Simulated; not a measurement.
This script for the Python package of the program (0.2.0) starts 6 runs on C2H4BBr, SMILES BrC1BC1. What input does the engine get in each?

`c2h4bbr.py`
```python
"""Response of C2H4BBr to a pair of distant point charges."""

import warnings

import dft as az
from ase import Atoms
import numpy as np

params = {
    "basis_set": "def2-SVP",
    "xc": "pbe",
}

warnings.simplefilter("ignore", az.DeckWarning)

atoms = Atoms(["Br", "C", "B", "C", "H", "H", "H", "H"], positions=[
    (-1.5944, 1.3007, -0.9824),
    (0.0257, 0.4232, -0.6633),
    (0.3702, 0.3939, 0.8911),
    (-0.0251, -0.8546, 0.0234),
    (0.9064, 0.5425, -1.3518),
    (0.7623, 0.9115, 1.9094),
    (0.7348, -1.5987, -0.167),
    (-1.0879, -1.1756, 0.2848),
])
molecule = az.Crystal.molecule_from_ase(atoms)

calculation = (
    molecule.calculation()
    .basis(gaussian=params["basis_set"])
    .functional(params["xc"])
    .accuracy("medium")
    .forces()
)
# charges +q and -q at -R and +R make a nearly even field 2 k q / R^2 at the centre
centre = np.mean([site.position_ang for site in molecule.cartesian_sites], axis=0)
field = 2 * 14.399645 * 2.0 / 25.0 ** 2


def dipole(axis, sign):
    arm = 25.0 * np.eye(3)[axis]
    pair = [{"charge": sign * 2.0, "position_ang": (centre - arm).tolist()}, {"charge": -sign * 2.0, "position_ang": (centre + arm).tolist()}]
    deck = calculation.input().set(az.key.basis.gaussian.point_charges, pair)
    return np.array(az.Session.from_dict(deck).plan().execute().report["charge_distribution"]["dipole_moment_e_ang"])


print(f"field {field:.4f} V/A")
alpha = np.array([(dipole(axis, 1) - dipole(axis, -1)) / (2 * field) * 14.399645 for axis in range(3)])
print("polarisability tensor (A^3)")
print(np.array2string(alpha, precision=3, suppress_small=True))
print(f"mean {np.trace(alpha) / 3:.3f} A^3 = {np.trace(alpha) / 3 / 0.14818471:.2f} bohr^3")
```

Run 1:
```yaml
crystal:
  periodic: [false, false, false]
  atoms:
    - { symbol: Br, position_ang: [-1.5944, 1.3007, -0.9824] }
    - { symbol: C, position_ang: [0.0257, 0.4232, -0.6633] }
    - { symbol: B, position_ang: [0.3702, 0.3939, 0.8911] }
    - { symbol: C, position_ang: [-0.0251, -0.8546, 0.0234] }
    - { symbol: H, position_ang: [0.9064, 0.5425, -1.3518] }
    - { symbol: H, position_ang: [0.7623, 0.9115, 1.9094] }
    - { symbol: H, position_ang: [0.7348, -1.5987, -0.167] }
    - { symbol: H, position_ang: [-1.0879, -1.1756, 0.2848] }
accuracy: medium
basis:
  gaussian:
    orbitals: def2-SVP
    point_charges:
      - { charge: 2.0, position_ang: [-24.9885, -0.007137499999999991, -0.00697500000000003] }
      - { charge: -2.0, position_ang: [25.0115, -0.007137499999999991, -0.00697500000000003] }
hamiltonian:
  xc: pbe
output:
  forces: true
```

Run 2, against run 1:
```diff
-      - { charge: 2.0, position_ang: [-24.9885, -0.007137499999999991, -0.00697500000000003] }
-      - { charge: -2.0, position_ang: [25.0115, -0.007137499999999991, -0.00697500000000003] }
+      - { charge: -2.0, position_ang: [-24.9885, -0.007137499999999991, -0.00697500000000003] }
+      - { charge: 2.0, position_ang: [25.0115, -0.007137499999999991, -0.00697500000000003] }
```

Run 3, against run 1:
```diff
-      - { charge: 2.0, position_ang: [-24.9885, -0.007137499999999991, -0.00697500000000003] }
-      - { charge: -2.0, position_ang: [25.0115, -0.007137499999999991, -0.00697500000000003] }
+      - { charge: 2.0, position_ang: [0.011499999999999982, -25.0071375, -0.00697500000000003] }
+      - { charge: -2.0, position_ang: [0.011499999999999982, 24.9928625, -0.00697500000000003] }
```

Run 4, against run 1:
```diff
-      - { charge: 2.0, position_ang: [-24.9885, -0.007137499999999991, -0.00697500000000003] }
-      - { charge: -2.0, position_ang: [25.0115, -0.007137499999999991, -0.00697500000000003] }
+      - { charge: -2.0, position_ang: [0.011499999999999982, -25.0071375, -0.00697500000000003] }
+      - { charge: 2.0, position_ang: [0.011499999999999982, 24.9928625, -0.00697500000000003] }
```

Run 5, against run 1:
```diff
-      - { charge: 2.0, position_ang: [-24.9885, -0.007137499999999991, -0.00697500000000003] }
-      - { charge: -2.0, position_ang: [25.0115, -0.007137499999999991, -0.00697500000000003] }
+      - { charge: 2.0, position_ang: [0.011499999999999982, -0.007137499999999991, -25.006975] }
+      - { charge: -2.0, position_ang: [0.011499999999999982, -0.007137499999999991, 24.993025] }
```

Run 6, against run 1:
```diff
-      - { charge: 2.0, position_ang: [-24.9885, -0.007137499999999991, -0.00697500000000003] }
-      - { charge: -2.0, position_ang: [25.0115, -0.007137499999999991, -0.00697500000000003] }
+      - { charge: -2.0, position_ang: [0.011499999999999982, -0.007137499999999991, -25.006975] }
+      - { charge: 2.0, position_ang: [0.011499999999999982, -0.007137499999999991, 24.993025] }
```

```console
$ python c2h4bbr.py
field 0.0922 V/A
polarisability tensor (A^3)
[[ 7.533 -1.037  1.341]
 [-1.034  6.97  -0.51 ]
 [ 1.338 -0.506  7.241]]
mean 7.248 A^3 = 48.91 bohr^3
```

What to keep in mind:
- These settings explore the input space; basis and method may be short of convergence.
- The geometry is a force-field or estimated start, not a minimum of this method, and the basis set is short of its limit. The field of two point charges is only nearly even.
- Without diffuse functions polarisabilities are unreliable, as a rule too low, and they change with the bond lengths of this unrelaxed start.
- Run time: 16 s on 1 thread of Arm Neoverse V1, with other jobs on the host, peak memory 0.2 GiB.

(Lines on the test bed's own set-up are left out of the output.)
